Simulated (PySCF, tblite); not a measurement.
# C₄H₈SSeSi: geometry, infrared bands and NMR shifts

What infrared bands and NMR shifts should C₄H₈SSeSi (`CC1=CC[Si@H]([SeH])S1`) show?

The runs use tblite 0.8.0 and PySCF 2.14.0, with density-fitted response routines of our own; the level of theory stands in each step. All values are computed, except where a source is named. Atoms are numbered from 0 throughout.

## Step 1: Starting geometry

15 atoms, charge 0, multiplicity 1; geometry from: force field or distance geometry start.

Bonds of the start (Å): C0–C1 1.49, C1–C2 1.37, C2–C3 1.48, C3–Si4 1.83, Si4–Se5 2.28, Si4–S6 2.13, S6–C1 1.80, C0–H7 1.11, C0–H8 1.11, C0–H9 1.11, C2–H10 1.09, C3–H11 1.11, C3–H12 1.11, Si4–H13 1.48, Se5–H14 1.53.

## Step 2: Geometry optimisation with GFN2-xTB

Job settings and geometry (Å):

```
{"job": {"kind": "relax", "xc": "GFN2-xTB", "basis": "xTB"}, "charge": 0, "multiplicity": 1}
C     -2.306700     0.919600     0.210000
C     -1.025500     0.197500     0.002100
C     -0.497600    -0.561600     1.006500
C      0.815300    -1.225800     0.825500
Si     1.595500    -0.442300    -0.631300
Se     2.963800     1.258700     0.011700
S     -0.143900     0.358300    -1.562100
H     -2.575400     1.501800    -0.696500
H     -3.123100     0.193100     0.424400
H     -2.226800     1.628600     1.066400
H     -1.049200    -0.683300     1.936400
H      1.444800    -1.086900     1.735200
H      0.657300    -2.314600     0.655700
H      2.293700    -1.413800    -1.499100
H      3.173300     1.678600    -1.449400
```

On the command line:

```
OMP_NUM_THREADS=1 python probes_run.py task.json out
```

One launch serves the whole session: the jobs run in the order shown.

**Question.** This job is followed by: GFN2-xTB harmonic vibrations, gas phase; GIAO PBE0/pcSseg-1 NMR shielding, non-relativistic, gas phase. What will the session give for the following? strongest single infrared mode (GFN2-xTB); zero-point energy (GFN2-xTB); 13C shifts against TMS (PBE0/pcSseg-1); 1H shifts against TMS (PBE0/pcSseg-1, means over atoms taken as alike); 29Si shifts against TMS (PBE0/pcSseg-1); 77Se shifts against Me2Se (PBE0/pcSseg-1); 33S shifts against CS2 (PBE0/pcSseg-1).

The runs gave:

```
                                                              quantity                                   value
                             strongest single infrared mode (GFN2-xTB)                   2108 cm⁻¹, 282 km/mol
                                          zero-point energy (GFN2-xTB)                           65.1 kcal/mol
                                13C shifts against TMS (PBE0/pcSseg-1)            147.1, 125.0, 30.8, 24.2 ppm
1H shifts against TMS (PBE0/pcSseg-1, means over atoms taken as alike)  6.36, 5.78, 2.42, 2.35, 2.05, 0.76 ppm
                               29Si shifts against TMS (PBE0/pcSseg-1)                                32.4 ppm
                             77Se shifts against Me2Se (PBE0/pcSseg-1)                                -375 ppm
                                33S shifts against CS2 (PBE0/pcSseg-1)                                 -27 ppm
```

In words: The optimisation took 127 steps and gained 0.400 eV; among the close pairs (by a distance rule), Se5–H14 changed most, from 1.535 to 1.433 Å. No mode is imaginary among the 39: a minimum at this level. The strongest single mode, at 2108 cm⁻¹, moves mainly H14. Unscaled tight-binding wavenumbers are off by several per cent, some by more. Its intensities can rank the bands wrongly. At PBE0/pcSseg-1: The widest tensor belongs to Se5: span 558 ppm, with a paramagnetic part of -868 ppm. Spin-orbit coupling is left out, which matters for shieldings and couplings at and beside the heavy atoms.

Wall time with 15 atoms in the input: PBE0/pcSseg-1 NMR shielding in PySCF, 29 s, on one thread of Arm Neoverse V2. Time covers all that its run computed. The hosts were shared with other jobs.
